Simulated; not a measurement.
# Ti2Al3Ni: a trial structure relaxed

Where does this trial cell of Ti2Al3Ni go when cell and atoms are let free?

Program: an electronic-structure code. Level of theory: DFT PBE, scalar-relativistic, plane waves, PAW. These are calculated values, not measurements.

## (1) The system as given

Symmetry: P4/mmm, No. 123, tetragonal system. Conventional cell: a = 2.710 Å, b = 2.710 Å, c = 11.632 Å, α = 90.00°, β = 90.00°, γ = 90.00°. Around Ti (site symmetry 4mm) lie 4 Ti at 2.71 Å and 8 Al at 2.73 Å. Al (site symmetry 4/mmm) is surrounded by 4 Al at 2.71 Å and 8 Ti at 2.73 Å. Al (site symmetry 4mm) has 4 Al at 2.71 Å and 4 Ti at 2.73 Å and 4 Ni at 2.73 Å in its first shell of neighbours. Ni (site symmetry 4/mmm) is surrounded by 4 Ni at 2.71 Å and 8 Al at 2.73 Å.

Structure file:

```cif
data_structure
_symmetry_space_group_name_H-M 'P4/mmm'
_symmetry_Int_Tables_number 123
_cell_length_a 2.7102
_cell_length_b 2.7102
_cell_length_c 11.6319
_cell_angle_alpha 90.000
_cell_angle_beta 90.000
_cell_angle_gamma 90.000
_cell_volume 85.44
loop_
_atom_site_label
_atom_site_type_symbol
_atom_site_symmetry_multiplicity
_atom_site_Wyckoff_symbol
_atom_site_fract_x
_atom_site_fract_y
_atom_site_fract_z
_atom_site_occupancy
Ti1 Ti 2 g 0.00000 0.00000 0.83333 1
Al1 Al 1 c 0.50000 0.50000 0.00000 1
Al2 Al 2 h 0.50000 0.50000 0.33333 1
Ni1 Ni 1 b 0.00000 0.00000 0.50000 1
```

The start is an ordering of an alloy on its end members' structure types: elements ordered on the sites of the TiAl type, Ti/Ni on Ti (P4/mmm, No. 123).

## (2) The guess as it stands, on a coarse mesh

The input, input.yaml:

```yaml
crystal:
  lattice:
    - [2.71022397, 0.0, 0.0]
    - [0.0, 2.71022397, 0.0]
    - [0.0, 0.0, 11.63190738]
  atoms:
    - { symbol: Ti, position: [0.0, 0.0, 0.83333333] }
    - { symbol: Ti, position: [0.0, 0.0, 0.16666667] }
    - { symbol: Al, position: [0.5, 0.5, 0.0] }
    - { symbol: Al, position: [0.5, 0.5, 0.33333333] }
    - { symbol: Al, position: [0.5, 0.5, 0.66666667] }
    - { symbol: Ni, position: [0.0, 0.0, 0.5], spin: 2.0 }
basis:
  ecutwfc: 420
kpoints:
  mp_grid: { grid: [6, 6, 2] }
hamiltonian:
  xc: pbe
scf:
  occupations: { method: gaussian, width: 0.1 }
  lower_state_search: "off"
output:
  forces: true
  stress: true
  eigenvalues: true
  populations: true
magnetization:
  spin_polarized: true
```

Run with:

```bash
$ dft run input.yaml --threads 1 --pin off --max-ram 2560MiB --backend cpu --events-out ev --progress --plain --runs-dir out
```

What it wrote (excerpt; [...] marks lines left out):

```text
Warning: RAYON_NUM_THREADS=1 ignored (pool sized by the plan → 1); use --threads N
[...]
Pseudopotentials: kind: paw
Pseudopotential: Ti, paw, valence charge 12, recommended cutoff 420 eV (normal), Ti.paw
Pseudopotential: Al, paw, valence charge 3, recommended cutoff 420 eV (normal), Al.paw
Pseudopotential: Ni, paw, valence charge 18, recommended cutoff 420 eV (normal), Ni.paw
Functional definition: PBE
[...]
Crystal: 6 atoms, lattice volume = 85.440 Å³
Basis set: ecut = 420 eV, 1699 PW (Γ), exchange–correlation on 40×40×160 points (8 copies of the dense FFT grid, shifted against one another)
Bands: 33, of which v1, the nominal top of the filled ones, is band 26 counted from 1 (25 counted from 0)
Symmetry: 16 space group operations
Space group: P4/mmm (ITA 123), of the structure as read, at distance tolerance 4.4e-5 Å
[...]
WARN: the starting moments were not kept: the SCF closed with an absolute magnetisation of 1.0e-5 μB, where they sum to 2 μB in size (1 site). That is at most 0.1 of that sum. Measured as dr2_m measures the in/out step, that magnetisation stands 2.6e-11 eV from none, at or under the [...]
--- Forces (eV/Å), atoms counted from 1 ---
  atom   1  Ti    -0.00000000     0.00000000    -0.24528528
  atom   2  Ti    -0.00000000     0.00000000     0.24528528
  atom   3  Al     0.00000000    -0.00000000     0.00000000
  atom   4  Al     0.00000000     0.00000000     1.86090263
  atom   5  Al     0.00000000     0.00000000    -1.86090263
  atom   6  Ni    -0.00000000     0.00000000     0.00000000
[...]
--- Stress (GPa, compression-positive) ---
        9.460373       0.000000       0.000000
        0.000000       9.460373       0.000000
        0.000000       0.000000       3.569602
  P = ⅓ Tr σ = 7.4968 GPa (74.968 kbar)
--- Band table (eV; the first three rows and the last of 40) ---
[...]
--- Löwdin populations: 6 sites ---
  site symbol       q [e]    m [muB]
     0     Ti     11.5842     0.0000
     1     Ti     11.5842     0.0000
     2     Al      3.3572    -0.0000
     3     Al      3.3229     0.0000
     4     Al      3.3229     0.0000
     5     Ni     17.5002    -0.0000
  spilling = 0.006438 (of n_electrons = 51.000000)
```

It took 29 s on 1 thread of Intel Xeon at 2.50GHz (Skylake/Cascade Lake), shared host; peak memory 0.45 GiB.

Site by site:

```tsv
atom	Löwdin electrons
Ti1	11.58
Ti2	11.58
Al3	3.36
Al4	3.32
Al5	3.32
Ni6	17.50
```

The Löwdin counts miss 0.33 of the 51 electrons, which the atomic orbitals do not span, so they are no charges.

The probe gives pressure 7.5 GPa, largest force 1.86 eV/Å, gap on this mesh none (metal). A cheap, loose relaxation comes first.

## (3) Coarse relaxation

Edit input.yaml of step 2 so:

```diff
@@ -28 +28,6 @@
   spin_polarized: true
+relax:
+  adjacent_minimum: "off"
+  f_tol: 0.04
+  max_steps: 70
+  cell: { stress_tol: 0.4 }
```

Run with:

```bash
$ dft run input.yaml --threads 1 --pin off --max-ram 2560MiB --backend cpu --events-out ev --progress --plain --runs-dir out
```

What it wrote:

```text
Warning: RAYON_NUM_THREADS=1 ignored (pool sized by the plan → 1); use --threads N
Engine: dft, x86_64-unknown-linux-gnu
[... 5 set-up lines as earlier in the session ...]
  parameter kappa = 0.804
  parameter beta = 0.06672455060314922
  exchange = pbe_x(kappa = kappa, mu = beta*pi^2/3)
  correlation = pbe_c(beta = beta)
Crystal: 6 atoms, lattice volume = 85.440 Å³
Basis set: ecut = 420 eV, 1699 PW (Γ), exchange–correlation on 40×40×160 points (8 copies of the dense FFT grid, shifted against one another)
Bands: 33, of which v1, the nominal top of the filled ones, is band 26 counted from 1 (25 counted from 0)
[... 2 set-up lines as earlier in the session ...]
Magnetic group: BNS 123.339 (UNI 999), of the structure as read, at distance tolerance 4.4e-5 Å
k-points: 20 of 72
Non-local potential: Ti, projectors of the file, l = 0: 3, l = 1: 2, l = 2: 3, l = 3: 1
Non-local potential: Al, projectors of the file, l = 0: 2, l = 1: 2, l = 2: 1
Non-local potential: Ni, projectors of the file, l = 0: 3, l = 1: 2, l = 2: 3, l = 3: 1
PAW form: soft (Blöchl's): semilocal exchange-correlation on the pseudo side does not see the compensation charge
PAW one-centre angular grid: Ti, 590 points (default); XC on 64 Gauss nodes
PAW one-centre angular grid: Al, 110 points (default); XC on 64 Gauss nodes
PAW one-centre angular grid: Ni, 590 points (default); XC on 64 Gauss nodes
Initial density: superposition of atomic densities (chi_scale 0.1, normalization cell)
Starting moments: Σ|m| = 2 μB on 1 of 6 sites
Initial wavefunctions: pseudopotential atomic-orbital guess
Functional: x = pbe(κ = 0.804, μ = 0.2195149727645171), c = pbe(β = 0.06672455060314922)
SCF iter   1: F=—  HF=-12454.076324 eV  |F-HF|=—  |Δ(HF+E_count)|=         —  Δρ=7.85e-2 (↑4.97e-2 ↓7.85e-2)  dr2=5.73e0  dr2_m=2.87e0  M=0.582 μB ∫|m|=0.882 μB  β_m=0.30  ethr=3.10e-3  ⟨swp⟩=7.3  Hψ=5429  notcnv=0
preconditioner: auto → Kerker (q_TF=auto, 2.503 Å⁻¹)  [metal: Δε(μ)=0.009 eV  Ē_g=4.722 eV  σ=0.100 eV  W_gap=0.05  n_scr=20 (ndim 8)  ℏωp=20.9 eV  f_vac=0.000  D(μ)=5.19/eV (n_scr^D=52)]
spin=Collinear: Kerker preconditioning applied to the charge; magnetization (m = ρ↑ − ρ↓) channel mixes plain (no charge-response kernel on spin).
SCF iter   2: F=—  HF=-12453.829259 eV  |F-HF|=—  |Δ(HF+E_count)|=   2.47e-1  Δρ=6.45e-2 (↑6.45e-2 ↓1.95e-2)  dr2=1.68e1  dr2_m=9.51e-1  M=1.088 μB ∫|m|=1.406 μB  β_m=0.30  ethr=3.10e-3  ⟨swp⟩=2.0  Hψ=2117  notcnv=0  defer=69
SCF iter   3: F=—  HF=-12453.678841 eV  |F-HF|=—  |Δ(HF+E_count)|=   1.50e-1  Δρ=9.83e-2 (↑4.75e-2 ↓9.83e-2)  dr2=2.96e0  dr2_m=3.96e0  M=0.344 μB ∫|m|=0.815 μB  β_m=0.30  ethr=3.10e-3  ⟨swp⟩=2.2  Hψ=1817  notcnv=0  defer=69
SCF iter   4: F=—  HF=-12453.108539 eV  |F-HF|=—  |Δ(HF+E_count)|=   5.70e-1  Δρ=8.29e-2 (↑5.84e-2 ↓8.29e-2)  dr2=1.19e0  dr2_m=3.88e0  M=0.363 μB ∫|m|=0.857 μB  β_m=0.30  ethr=3.10e-3  ⟨swp⟩=2.4  Hψ=2343  notcnv=0  defer=65
SCF iter   5: F=—  HF=-12453.062132 eV  |F-HF|=—  |Δ(HF+E_count)|=   4.64e-2  Δρ=6.82e-2 (↑6.36e-2 ↓6.82e-2)  dr2=1.01e-1  dr2_m=3.39e0  M=0.414 μB ∫|m|=1.009 μB  β_m=0.30  ethr=2.33e-3  ⟨swp⟩=1.7  Hψ=1351  notcnv=0  defer=65
SCF iter   6: F=—  HF=-12453.259195 eV  |F-HF|=—  |Δ(HF+E_count)|=   1.97e-1  Δρ=5.35e-2 (↑4.98e-2 ↓5.35e-2)  dr2=3.30e-2  dr2_m=2.09e0  M=0.339 μB ∫|m|=0.911 μB  β_m=0.30  ethr=1.97e-4  ⟨swp⟩=2.0  Hψ=1861  notcnv=0  defer=66
Mixer restart at iter 6: flushing history
spin-set hold released at iteration 6 (the charge has settled, or the pull on large starting moments outlasts its swing): the magnetisation degrees of freedom join the quasi-Newton model from the next iteration; the mixer history was flushed
SCF iter   7: F=—  HF=-12453.383676 eV  |F-HF|=—  |Δ(HF+E_count)|=   1.24e-1  Δρ=4.10e-2 (↑4.10e-2 ↓4.08e-2)  dr2=1.29e-2  dr2_m=1.31e0  M=0.290 μB ∫|m|=0.818 μB  β_m=0.58  ethr=6.48e-5  ⟨swp⟩=1.6  Hψ=1632  notcnv=0  defer=67
SCF iter   8: F=—  HF=-12453.691822 eV  |F-HF|=—  |Δ(HF+E_count)|=   3.08e-1  Δρ=3.57e-2 (↑9.50e-3 ↓3.57e-2)  dr2=2.10e0  dr2_m=1.37e-1  M=0.057 μB ∫|m|=0.285 μB  β_m=0.41  ethr=2.54e-5  ⟨swp⟩=2.8  Hψ=2845  notcnv=0  defer=69
SCF iter   9: F=—  HF=-12453.600054 eV  |F-HF|=—  |Δ(HF+E_count)|=   9.18e-2  Δρ=4.01e-3 (↑4.01e-3 ↓3.56e-3)  dr2=2.49e-3  dr2_m=1.07e-2  M=0.096 μB ∫|m|=0.293 μB  β_m=0.57  ethr=2.54e-5  ⟨swp⟩=2.8  Hψ=2864  notcnv=0  defer=65
SCF iter  10: F=—  HF=-12453.606784 eV  |F-HF|=—  |Δ(HF+E_count)|=   6.73e-3  Δρ=3.17e-3 (↑1.44e-3 ↓3.17e-3)  dr2=1.09e-2  dr2_m=3.82e-3  M=0.073 μB ∫|m|=0.200 μB  β_m=0.79  ethr=4.88e-6  ⟨swp⟩=2.0  Hψ=2215  notcnv=0  defer=62
SCF iter  11: F=—  HF=-12453.611185 eV  |F-HF|=—  |Δ(HF+E_count)|=   4.40e-3  Δρ=2.20e-3 (↑7.00e-4 ↓2.20e-3)  dr2=7.28e-3  dr2_m=5.69e-4  M=0.044 μB ∫|m|=0.081 μB  β_m=0.69  ethr=4.88e-6  ⟨swp⟩=2.0  Hψ=2036  notcnv=0  defer=62
SCF iter  12: F=—  HF=-12453.611113 eV  |F-HF|=—  |Δ(HF+E_count)|=   7.14e-5  Δρ=6.40e-4 (↑6.40e-4 ↓2.58e-4)  dr2=1.58e-4  dr2_m=1.45e-4  M=0.037 μB ∫|m|=0.060 μB  β_m=0.80  ethr=4.88e-6  ⟨swp⟩=2.0  Hψ=1627  notcnv=0  defer=62
SCF iter  13: F=—  HF=-12453.611269 eV  |F-HF|=—  |Δ(HF+E_count)|=   1.56e-4  Δρ=3.82e-4 (↑3.82e-4 ↓1.67e-4)  dr2=1.04e-4  dr2_m=5.13e-5  M=0.024 μB ∫|m|=0.035 μB  β_m=0.90  ethr=3.09e-7  ⟨swp⟩=2.0  Hψ=1800  notcnv=0  defer=62
SCF iter  14: F=—  HF=-12453.611339 eV  |F-HF|=—  |Δ(HF+E_count)|=   6.94e-5  Δρ=8.38e-5 (↑8.38e-5 ↓7.46e-5)  dr2=6.19e-6  dr2_m=4.57e-6  M=0.008 μB ∫|m|=0.010 μB  β_m=0.95  ethr=2.04e-7  ⟨swp⟩=2.1  Hψ=1941  notcnv=0  defer=62
SCF iter  15: F=—  HF=-12453.611377 eV  |F-HF|=—  |Δ(HF+E_count)|=   3.80e-5  Δρ=1.09e-4 (↑9.98e-5 ↓1.09e-4)  dr2=5.83e-5  dr2_m=1.72e-7  M=0.001 μB ∫|m|=0.001 μB  β_m=0.95  ethr=1.21e-8  ⟨swp⟩=2.2  Hψ=2314  notcnv=0  defer=62
SCF iter  16: F=—  HF=-12453.611377 eV  |F-HF|=—  |Δ(HF+E_count)|=   5.96e-7  Δρ=1.37e-4 (↑1.02e-4 ↓1.37e-4)  dr2=6.49e-5  dr2_m=2.73e-7  M=-0.001 μB ∫|m|=0.002 μB  β_m=0.69  ethr=1.21e-8  ⟨swp⟩=1.6  Hψ=1434  notcnv=0  defer=62
SCF iter  17: F=—  HF=-12453.611375 eV  |F-HF|=—  |Δ(HF+E_count)|=   1.79e-6  Δρ=4.33e-5 (↑4.33e-5 ↓1.57e-5)  dr2=4.67e-6  dr2_m=1.91e-7  M=-0.000 μB ∫|m|=0.001 μB  β_m=0.67  ethr=1.21e-8  ⟨swp⟩=2.0  Hψ=1647  notcnv=0  defer=62
SCF iter  18: F=—  HF=-12453.611375 eV  |F-HF|=—  |Δ(HF+E_count)|=   2.04e-8  Δρ=2.01e-5 (↑2.01e-5 ↓1.30e-5)  dr2=1.53e-6  dr2_m=1.75e-8  M=0.000 μB ∫|m|=0.000 μB  β_m=0.74  ethr=9.15e-9  ⟨swp⟩=1.2  Hψ=1267  notcnv=0  defer=62
iter 19 did not close the SCF: its close was put off for a magnetic moment that had not settled (scf_convergence_deferred on its scf_iter line)
SCF iter  19: F=-12453.611375 eV  HF=-12453.611375 eV  |F-HF|=9.20e-8  |Δ(HF+E_count)|=   2.17e-8  Δρ=4.84e-6 (↑4.17e-6 ↓4.84e-6)  dr2=9.62e-8  dr2_m=2.80e-9  M=0.000 μB ∫|m|=0.000 μB  β_m=0.84  ethr=1.96e-10  ⟨swp⟩=7.8  Hψ=4764  notcnv=0
iter 20 did not close the SCF: its close was put off for a magnetic moment that had not settled (scf_convergence_deferred on its scf_iter line)
SCF iter  20: F=-12453.611375 eV  HF=-12453.611375 eV  |F-HF|=4.23e-8  |Δ(HF+E_count)|=   3.05e-9  Δρ=4.02e-6 (↑4.02e-6 ↓2.59e-6)  dr2=4.35e-8  dr2_m=6.57e-10  M=-0.000 μB ∫|m|=0.000 μB  β_m=0.83  ethr=1.89e-10  ⟨swp⟩=2.0  Hψ=3580  notcnv=0
iter 21 did not close the SCF: its close was put off for a magnetic moment that had not settled (scf_convergence_deferred on its scf_iter line)
SCF iter  21: F=-12453.611375 eV  HF=-12453.611375 eV  |F-HF|=5.09e-10  |Δ(HF+E_count)|=  6.80e-10  Δρ=5.49e-7 (↑5.04e-7 ↓5.49e-7)  dr2=5.01e-10  dr2_m=6.74e-11  M=0.000 μB ∫|m|=0.000 μB  β_m=0.75  ethr=8.53e-11  ⟨swp⟩=2.0  Hψ=3787  notcnv=0
SCF iter  22: F=-12453.611375 eV  HF=-12453.611375 eV  |F-HF|=5.31e-10  |Δ(HF+E_count)|=  7.28e-12  Δρ=3.24e-7 (↑2.62e-7 ↓3.24e-7)  dr2=5.66e-10  dr2_m=9.03e-12  M=0.000 μB ∫|m|=0.000 μB  ethr=1.00e-12  ⟨swp⟩=1.2  Hψ=3547  notcnv=0
WARN: the starting moments were not kept: the SCF closed with an absolute magnetisation of 1.0e-5 μB, where they sum to 2 μB in size (1 site). That is at most 0.1 of that sum. Measured as dr2_m measures the in/out step, that magnetisation stands 2.5e-11 eV from none, at or under the dr2_threshold of 1.0e-7 eV: it is no larger than a step whose dr2_m would equal this threshold. The system may hold no moment; this SCF shows only that its start led to no more than that. To try another start: raise the starting moments (crystal.atoms[].spin, magnetization.per_species, magnetization.initial_magnetization, or on a non-collinear deck that types none of these the spinor_matrix: blocks that start its atoms; where the total moment is fixed, keep their sum and leave initial_magnetization as it is; typed ones take the place of any that the run laid by itself, positive ones on a crystal's lanthanoids without a Hubbard term where scf.initial_density.shell_occupations: [] is typed) or, if the notice of its spin-set hold's release reads "site moments contracting" or "site moments show no strong build", lengthen the hold (scf.mixing.spin_hold: { on: { confirm: 4 } }). Each may lead to a state that holds a moment. A second SCF, from the converged charge density, with the starting moments and any scf.initial_density.shell_occupations laid on it anew, would have followed, and was not run: the deck does not ask for one (magnetization.retry_lost_moments is false, the default). To let it run, set magnetization.retry_lost_moments: true and run the deck again, where that key's refused combinations let it; where memory then withholds it, that run's warning says so.
SCF 1 converged in 22 iterations: F = -12453.611375 eV  dr2 = 5.66e-10
relax step   1: F+E_penalty+E_count = -12453.61137545 eV  Δ(F+E_penalty+E_count) = +0.000e0 eV  max|allowed force component| = 1.861e0 eV/Å  Δτ_max = 0.0000 Å  P = +7.497 GPa  Ω = 85.440 Å³  (22 SCF iters, dr2 threshold 1.00e-7 eV, accepted)
[... 26 lines left out ...]
relax step   2: F+E_penalty+E_count = -12454.30627079 eV  Δ(F+E_penalty+E_count) = -6.949e-1 eV  max|allowed force component| = 7.913e-1 eV/Å  Δτ_max = 0.1974 Å  P = -0.906 GPa  Ω = 89.575 Å³  energy of the carried Pulay correction = -1.295e-3 eV  (12 SCF iters, dr2 threshold 6.00e-7 eV, accepted)
[... 18 lines left out ...]
relax step   3: F+E_penalty+E_count = -12454.52851239 eV  Δ(F+E_penalty+E_count) = -2.222e-1 eV  max|allowed force component| = 3.265e-1 eV/Å  Δτ_max = 0.1949 Å  P = +2.820 GPa  Ω = 87.209 Å³  energy of the carried Pulay correction = -5.618e-4 eV  (11 SCF iters, dr2 threshold 6.00e-7 eV, accepted)
[... 20 lines left out ...]
relax step   4: F+E_penalty+E_count = -12454.56121194 eV  Δ(F+E_penalty+E_count) = -3.270e-2 eV  max|allowed force component| = 6.753e-2 eV/Å  Δτ_max = 0.0336 Å  P = -0.086 GPa  Ω = 88.961 Å³  energy of the carried Pulay correction = -1.107e-3 eV  (11 SCF iters, dr2 threshold 6.00e-7 eV, accepted)
[... 16 lines left out ...]
relax step   5: F+E_penalty+E_count = -12454.56287349 eV  Δ(F+E_penalty+E_count) = -1.662e-3 eV  max|allowed force component| = 1.199e-2 eV/Å  Δτ_max = 0.0089 Å  P = -0.010 GPa  Ω = 88.946 Å³  energy of the carried Pulay correction = -1.102e-3 eV  (8 SCF iters, dr2 threshold 6.00e-7 eV, accepted)
[... 14 lines left out ...]
relax step   6: F+E_penalty+E_count = -12454.56574056 eV  Δ(F+E_penalty+E_count) = -2.867e-3 eV  max|allowed force component| = 1.200e-2 eV/Å  Δτ_max = 0.0000 Å  P = +0.051 GPa  Ω = 88.946 Å³  stress off target by 1.18e-1 GPa  SCF on the basis re-selected at this cell (its energy is not comparable with the rows above)  (7 SCF iters)
basis re-selected at this cell: Δ(F+E_penalty+E_count) = -2.867e-3 eV, ΔP = +0.062 GPa vs the last step (what re-selecting the basis moved, of the pressure what is left beyond the Pulay correction that the steps carried, after the strain that the cell walked since its last selection, with what the two solves' SCF thresholds leave and, on support functions, any second-order correction that the steps lacked; it is no measure of the basis error at this ecutwfc). The dense FFT grid was sized anew with the basis: this SCF ran on 20×20×75 points, the steps before it on 20×20×80, so part of this shift can come from that change (see relax.cell in the input reference). This SCF's stress stands 1.18e-1 GPa from its target on what of the cell is left free (relax.cell.stress_tol is 4.00e-1 GPa) and its largest allowed force component is 1.20e-2 eV/Å (relax.f_tol is 4.00e-2 eV/Å): within both
SCF converged after 7 iterations
Magnetization: -0.0000 μB (25.5000 up, 25.5000 down)
Absolute magnetization: 0.0000 μB (∫|ρ↑−ρ↓|, with the PAW one-centre terms)
Spin contamination: 0.0000 ħ² per cell (⟨S²⟩ above its minimum at these occupations)
Per-site moments (μB) at R_I (Å): [(3.4545030739197877e-8, 1.1645344780397784), (3.454503074376228e-8, 1.164534478039778), (-2.721308785841674e-8, 1.1682035107958024), (-1.7548159496016376e-9, 1.0315518516961275), (-1.754815944961242e-9, 1.0315518516961275), (-4.699797435101957e-7, 1.0315518516961275)]
Free energy (F): -12454.565741 eV
Harris-Foulkes:  -12454.565741 eV  (|F-HF|=2.91e-11)
Internal energy: -12454.547256 eV  (E = F + TS)
E sigma→0 (E₀):  -12454.556498 eV
Entropy (-TS):   -0.018484 eV (-3.081 meV/atom)
Fermi energy:    11.708018 eV
--- Per-component energies (eV) ---
  E_band       = -688.793880
  E_kinetic    = 903.487980
  E_local      = -7888.751847  (includes V_loc(G=0)·N_el)
  E_nonlocal   = 685.669370
  E_hartree    = 3469.855537
  E_xc         = -401.678582
  E_vxc        = -443.745625  (∫ρ·V_xc dr)
  E_paw        = -5131.207975  (= ΣΔE_a)
  E_vpaw       = -885.165979  (= ΣTr[D̂ρ^β])
  E_aug_tail   = 0.000767  (compensation charges beyond the density's cutoff)
  E_ewald      = -4091.922506
  E_smearing   = -0.018484  (= −TS)
  E_closure    = 0.000000  (closes the sum)
  Σ components = -12454.565741   (vs F -12454.565741, Δ=0.00e0)
--- Forces (eV/Å), atoms counted from 1 ---
  atom   1  Ti     0.00000000     0.00000000     0.01200391
  atom   2  Ti     0.00000000     0.00000000    -0.01200391
  atom   3  Al     0.00000000     0.00000000     0.00000000
  atom   4  Al     0.00000000     0.00000000     0.00783631
  atom   5  Al     0.00000000     0.00000000    -0.00783631
  atom   6  Ni     0.00000000    -0.00000000     0.00000000
  max |Σ_I F_I| component: 6.41e-31 eV/Å
--- Stress (GPa, compression-positive) ---
        0.117861       0.000000       0.000000
        0.000000       0.117861       0.000000
        0.000000       0.000000      -0.081617
  P = ⅓ Tr σ = 0.0514 GPa (0.514 kbar)
--- Band table (eV; the first three rows and the last of 40) ---
  k-point 0 ↑: bands = ["-91.5308", "-51.9744", "-51.9120", "-51.9120", "-44.8563", "-44.8561", "-21.2681", "-21.2606", "-20.8291", "-20.8291", "-20.8289", "-20.8289", "1.6075", "3.3543", "3.6987", "6.9032", "7.6060", "8.7975", "9.3016", "9.9264", "9.9264", "10.4042", "10.9494", "11.0211", "11.5456", "11.8770", "13.3115", "13.5985", "13.5985", "13.7839", "13.7839", "15.0199", "15.0260"]
[... 3 lines left out ...]
--- Relaxed structure (5 steps of the walk, 5 accepted, 1 SCFs on fresh bases) ---
  F+E_penalty+E_count = -12454.56574056 eV   max|allowed force component| = 1.200e-2 eV/Å   (the final SCF, on the basis selected at the relaxed cell)
  cell:  # Å, volume = 88.9460 Å³
    - [2.832008511020127, 5.925548705054937e-35, 0.0]
    - [5.925548705054937e-35, 2.832008511020127, 0.0]
    - [0.0, 0.0, 11.090141769079569]
  atoms:
    - { symbol: Ti, position: [2.5204679934619856e-34, -3.6178523694700313e-35, 0.8144931094503497] }
    - { symbol: Ti, position: [3.608599550110773e-34, 5.542438796195776e-35, 0.18550689054965036] }
    - { symbol: Al, position: [0.5, 0.5, 0.0] }
    - { symbol: Al, position: [0.5, 0.5, 0.3649395512225356] }
    - { symbol: Al, position: [0.5, 0.5, 0.6350604487774645] }
    - { symbol: Ni, position: [-3.597496166879663e-34, 1.0178101295184218e-36, 0.5] }
--- Löwdin populations: 6 sites ---
  site symbol       q [e]    m [muB]
     0     Ti     11.5015     0.0000
     1     Ti     11.5015     0.0000
     2     Al      3.4194    -0.0000
     3     Al      3.3653    -0.0000
     4     Al      3.3653    -0.0000
     5     Ni     17.4972    -0.0000
  spilling = 0.006860 (of n_electrons = 51.000000)
```

Wall time 2 min (1 thread of Intel Xeon at 2.50GHz (Skylake/Cascade Lake), shared host); peak memory 0.47 GiB.

Step by step:

| step | E - E(step 1) (eV/cell) | largest force component (eV/Å) | pressure (GPa) | volume (Å³) |
| --- | --- | --- | --- | --- |
| 1 | 0.0000 | 1.8609 | 7.50 | 85.44 |
| 2 | -0.6949 | 0.7913 | -0.91 | 89.57 |
| 3 | -0.9171 | 0.3265 | 2.82 | 87.21 |
| 4 | -0.9498 | 0.0675 | -0.09 | 88.96 |
| 5 | -0.9515 | 0.0120 | -0.01 | 88.95 |
| 6 | -0.9544 | 0.0120 | 0.05 | 88.95 |

Step 1 is the start. Step 6 repeats the geometry before it on a plane-wave basis chosen anew for that cell, so its energy need not be comparable with the rows above.

|  | before | after | change |
| --- | --- | --- | --- |
| a (Å) | 2.710 | 2.832 | +4.5 % |
| b (Å) | 2.710 | 2.832 | +4.5 % |
| c (Å) | 11.632 | 11.090 | -4.7 % |
| volume (Å³/atom) | 14.24 | 14.82 | +4.1 % |
| shortest distance (Å) | 2.710 | 2.501 | -7.7 % |
| space group (0.01 Å) | P4/mmm | P4/mmm | same |

Forces and stress were held to the start's 16 operations: a distortion of lower symmetry was not tested.

Per atom:

```tsv
atom	Löwdin electrons
Ti1	11.50
Ti2	11.50
Al3	3.42
Al4	3.37
Al5	3.37
Ni6	17.50
```

The Löwdin counts miss 0.35 of the 51 electrons, which the atomic orbitals do not span, so they are no charges.

(Part 1 of 2 ends here.)
